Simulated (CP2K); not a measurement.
# PM3 run of CH7ClSSi2 (SMILES C[SiH2]S[SiH2]Cl)

Aim: the vertical electron affinity of CH7ClSSi2 at PM3, from 2 runs. 

Program for the calculation: CP2K 2026.2.

3 further runs of the same task are left out: 1 that didn't finish, 2 set aside as unsound or not needed.

**1. The system as given**

The species is CH7ClSSi2 (12 atoms), meant as a singlet with charge 0. As SMILES, `C[SiH2]S[SiH2]Cl`. The shape comes from a force field and isn't a relaxed structure. This is one conformer, not always the lowest.

Bond lengths: C1–Si2 1.844 Å, Si2–S3 2.115 Å, S3–Si4 2.049 Å, Si4–Cl5 2.090 Å, C1–H6 1.068 Å, C1–H7 1.147 Å, C1–H8 1.070 Å, Si2–H9 1.442 Å, Si2–H10 1.488 Å, Si4–H11 1.452 Å, Si4–H12 1.492 Å. Some angles: C1–Si2–S3 107.5°, Si2–S3–Si4 97.8°, S3–Si4–Cl5 110.2°, C1–Si2–H9 110.3°, C1–Si2–H10 110.8°, S3–Si2–H9 108.9°, S3–Si2–H10 109.0°, Si2–C1–H6 114.1°, Si2–C1–H7 109.1°, Si2–C1–H8 115.0°.

**2. Energy and gradient at PM3**

Contents of mol.inp:

```
&GLOBAL
   PROJECT_NAME mol
   RUN_TYPE ENERGY_FORCE
   PRINT_LEVEL MEDIUM
&END GLOBAL

&FORCE_EVAL
   METHOD QUICKSTEP
   &DFT
      # Quickstep
      &QS
         METHOD PM3
         EPS_DEFAULT 1.0E-10
         &SE
            &COULOMB
               CUTOFF [angstrom] 50
               RC_RANGE [angstrom] 0
            &END COULOMB
            &EXCHANGE
               CUTOFF [angstrom] 50
               RC_RANGE [angstrom] 0
            &END EXCHANGE
         &END SE
      &END QS
      # cluster boundary conditions
      &POISSON
         PERIODIC NONE
         POISSON_SOLVER ANALYTIC
      &END POISSON
      # SCF settings
      &SCF
         SCF_GUESS ATOMIC
         EPS_SCF 1.0E-06
         MAX_SCF 150
         &DIAGONALIZATION
            ALGORITHM STANDARD
         &END DIAGONALIZATION
         &MIXING
            METHOD DIRECT_P_MIXING
            ALPHA 0.4
         &END MIXING
      &END SCF
      # extra output
      &PRINT
         &MOMENTS
            PERIODIC F
            REFERENCE COM
            MAX_MOMENT 1
         &END MOMENTS
         &MO ON
            ENERGIES T
            OCCUPATION_NUMBERS T
            NDIGITS 6
            &EACH
               QS_SCF 0
            &END EACH
            ADD_LAST NUMERIC
         &END MO
         &HIRSHFELD OFF
         &END HIRSHFELD
      &END PRINT
   &END DFT
   # structure
   &SUBSYS
      &CELL
         ABC 11.6 14.8 11.4
         PERIODIC NONE
      &END CELL
      &COORD
         C      0.887200     2.100400     0.625600
         Si    -0.123200     0.702200    -0.024700
         S      1.006000    -1.068800     0.221000
         Si    -0.360800    -2.379300    -0.561100
         Cl    -1.859000    -2.783100     0.839200
         H      1.788700     2.276500     0.081500
         H      0.303700     3.078500     0.493500
         H      1.102400     2.053100     1.672600
         H     -0.395800     0.891900    -1.428100
         H     -1.396900     0.573400     0.734200
         H      0.198100    -3.682500    -0.874800
         H     -1.073300    -1.817400    -1.745000
      &END COORD
      &TOPOLOGY
         &CENTER_COORDINATES
         &END CENTER_COORDINATES
      &END TOPOLOGY
   &END SUBSYS
   # extra output
   &PRINT
      &FORCES ON
      &END FORCES
   &END PRINT
&END FORCE_EVAL
```

The run is started by

```console
$ OMP_NUM_THREADS=1 cp2k.psmp mol.inp > mol.out
```

What it wrote:

```text
CP2K| version string:                                       CP2K version 2026.2
[...]
 GLOBAL| Method name                                                        CP2K
[...]
 GLOBAL| Run type                                                   ENERGY_FORCE
[...]
                             - Atoms:                                         12
[...]
                             - Spherical basis functions:                     27
[...]
 Number of electrons:                                                         32
[...]
     1 P_Mix/Diag. 0.40E+00    0.0     0.83386669       -26.4575810303 -2.65E+01
[...]
    20 DIIS/Diag.  0.93E-07    0.0     0.00000024       -32.1847433265 -9.02E-13
  *** SCF run converged in    20 steps ***
  Core-core repulsion energy [eV]:                           1845.06285758423837
  Core Hamiltonian energy [eV]:                             -1292.01163907863543
  Two-electron integral energy [eV]:                        -2857.68524697286466
  Electronic energy [eV]:                                   -2720.85426256506798
  Total energy [eV]:                                         -875.79140498082938
  Atomic reference energy [eV]:                               873.73123669472557
  Heat of formation [kcal/mol]:                               -47.50861306755711
[...]
 SE_DIPOLE| Moment [Debye]         -0.46388109      -1.80462759       2.01178434
 SE_DIPOLE| Derivative [a.u.]       0.00000000       0.00000000       0.00000000
 ENERGY| Total FORCE_EVAL ( QS ) energy [hartree]            -32.184743326452285
 FORCES| Atomic forces [hartree/bohr]
 FORCES|   Atom     x               y               z               |f|
 FORCES|      1 -3.35587695E-02  3.40745579E-02 -9.95644608E-03   4.88507659E-02
 FORCES|      2 -2.41014836E-03  1.02516575E-02  9.94898324E-03   1.44874968E-02
 FORCES|      3  2.80069685E-02 -8.38748440E-03  8.84522463E-03   3.05446915E-02
 FORCES|      4 -1.56835096E-02 -4.71252421E-03 -5.16648257E-03   1.71718636E-02
 FORCES|      5 -5.98880544E-03 -2.32062279E-03  3.40959178E-03   7.27161584E-03
 FORCES|      6  1.82395438E-02 -1.30984693E-03 -8.36872742E-03   2.01105011E-02
 FORCES|      7  1.00084915E-02 -2.06094675E-02  3.26349664E-03   2.31423954E-02
 FORCES|      8  4.87832061E-03 -4.22009726E-03  1.59032745E-02   1.71616250E-02
 FORCES|      9 -4.76206752E-03  3.27713080E-03 -1.28512614E-02   1.40915504E-02
 FORCES|     10 -3.60905351E-03  2.13231524E-03  2.12913262E-04   4.19730479E-03
 FORCES|     11  5.77237880E-03 -7.48782668E-03 -3.19185853E-03   9.97877078E-03
 FORCES|     12 -8.93349278E-04 -6.87791629E-04 -2.04870805E-03   2.33844712E-03
 FORCES| Sum    -6.93889390E-16  8.74300632E-16  2.08166817E-16
[...]
```

It took 0.28 s on 1 thread of Arm Neoverse V1, shared host.

**3. The doublet anion**

Contents of molecule.inp:

```
&global
   project molecule
   run_type ENERGY_FORCE
   print_level MEDIUM
&end global

&force_eval
   method QUICKSTEP
   &dft
      charge -1
      multiplicity 2
      uks T
      &qs
         method PM3
         eps_default 1.0E-10
         &se
            &coulomb
               cutoff [angstrom] 50
               rc_range [angstrom] 0
            &end coulomb
            &exchange
               cutoff [angstrom] 50
               rc_range [angstrom] 0
            &end exchange
         &end se
      &end qs
      &poisson
         periodic NONE
         poisson_solver ANALYTIC
      &end poisson
      &scf
         scf_guess ATOMIC
         eps_scf 1.0E-06
         max_scf 30
         &ot
            minimizer CG
            preconditioner FULL_SINGLE_INVERSE
         &end ot
         &outer_scf
            eps_scf 1.0E-06
            max_scf 10
         &end outer_scf
      &end scf
      &print
         &moments
            periodic F
            reference COM
            max_moment 1
         &end moments
         &mo_cubes
            nlumo 5
            nhomo -1
            write_cube F
         &end mo_cubes
         &hirshfeld OFF
         &end hirshfeld
      &end print
   &end dft
   &subsys
      &cell
         abc 11.6 14.8 11.4
         periodic NONE
      &end cell
      &coord
         C      0.887200     2.100400     0.625600
         Si    -0.123200     0.702200    -0.024700
         S      1.006000    -1.068800     0.221000
         Si    -0.360800    -2.379300    -0.561100
         Cl    -1.859000    -2.783100     0.839200
         H      1.788700     2.276500     0.081500
         H      0.303700     3.078500     0.493500
         H      1.102400     2.053100     1.672600
         H     -0.395800     0.891900    -1.428100
         H     -1.396900     0.573400     0.734200
         H      0.198100    -3.682500    -0.874800
         H     -1.073300    -1.817400    -1.745000
      &end coord
      &topology
         &center_coordinates
         &end center_coordinates
      &end topology
   &end subsys
   &print
      &forces ON
      &end forces
   &end print
&end force_eval
```

The run is started by

```console
$ OMP_NUM_THREADS=1 cp2k.psmp -i molecule.inp > molecule.out 2>&1
```

What it wrote, shortened:

```text
CP2K| version string:                                       CP2K version 2026.2
[...]
 GLOBAL| Method name                                                        CP2K
[...]
 GLOBAL| Run type                                                   ENERGY_FORCE
[...]
                             - Atoms:                                         12
[...]
                             - Spherical basis functions:                     27
[...]
 Number of electrons:                                                         17
[...]
     1 OT CG       0.80E-01    0.0     0.15232713       -27.6466616988 -2.76E+01
[...]
    19 OT CG       0.28E+00    0.0     0.00000098       -32.2712984262 -2.71E-10
  *** SCF run converged in    19 steps ***
  Core-core repulsion energy [eV]:                           1845.06285758423837
  Core Hamiltonian energy [eV]:                             -1317.23913202580661
  Two-electron integral energy [eV]:                        -2811.94082916408979
  Electronic energy [eV]:                                   -2723.20954660785173
  Total energy [eV]:                                         -878.14668902361313
  Atomic reference energy [eV]:                               873.73123669472557
  Heat of formation [kcal/mol]:                              -101.82275769718098
[...]
 SE_DIPOLE| Moment [Debye]          1.27373062      -1.64898988       0.96202571
 SE_DIPOLE| Derivative [a.u.]       0.00000000       0.00000000       0.00000000
 *** WARNING in qs_scf_post_se.F:140 :: Printing of MO cube files not ***
 *** implemented for Semi-Empirical method.                           ***
 ENERGY| Total FORCE_EVAL ( QS ) energy [hartree]            -32.271298426314615
[...]
```

Run time: 1.9 s. Hardware: 1 thread of Arm Neoverse V1, shared host.

**4. What came out**

Level: PM3.

| quantity | value |
| --- | --- |
| singlet CH7ClSSi2: total energy | -32.18474 Eh |
| singlet CH7ClSSi2: dipole moment | 2.74 D |
| singlet CH7ClSSi2: HOMO energy | -9.22 eV |
| singlet CH7ClSSi2: heat of formation at this unrelaxed shape | -47.5 kcal/mol |
| singlet CH7ClSSi2: largest force on an atom | 2.512 eV/Å |
| doublet anion: total energy | -32.27130 Eh |
| doublet anion: heat of formation at this unrelaxed shape | -101.8 kcal/mol |
| doublet anion: largest force on an atom | 2.969 eV/Å |
| vertical electron affinity (to the doublet anion) | 2.355 eV |

What this shows: At fixed nuclei the extra electron is bound by 2.36 eV (54 kcal/mol). The largest force (singlet CH7ClSSi2) is 2.51 eV/Å: the shape isn't a stationary point for this species at this level. A minimal valence basis can't be trusted even for the sign of an electron affinity.
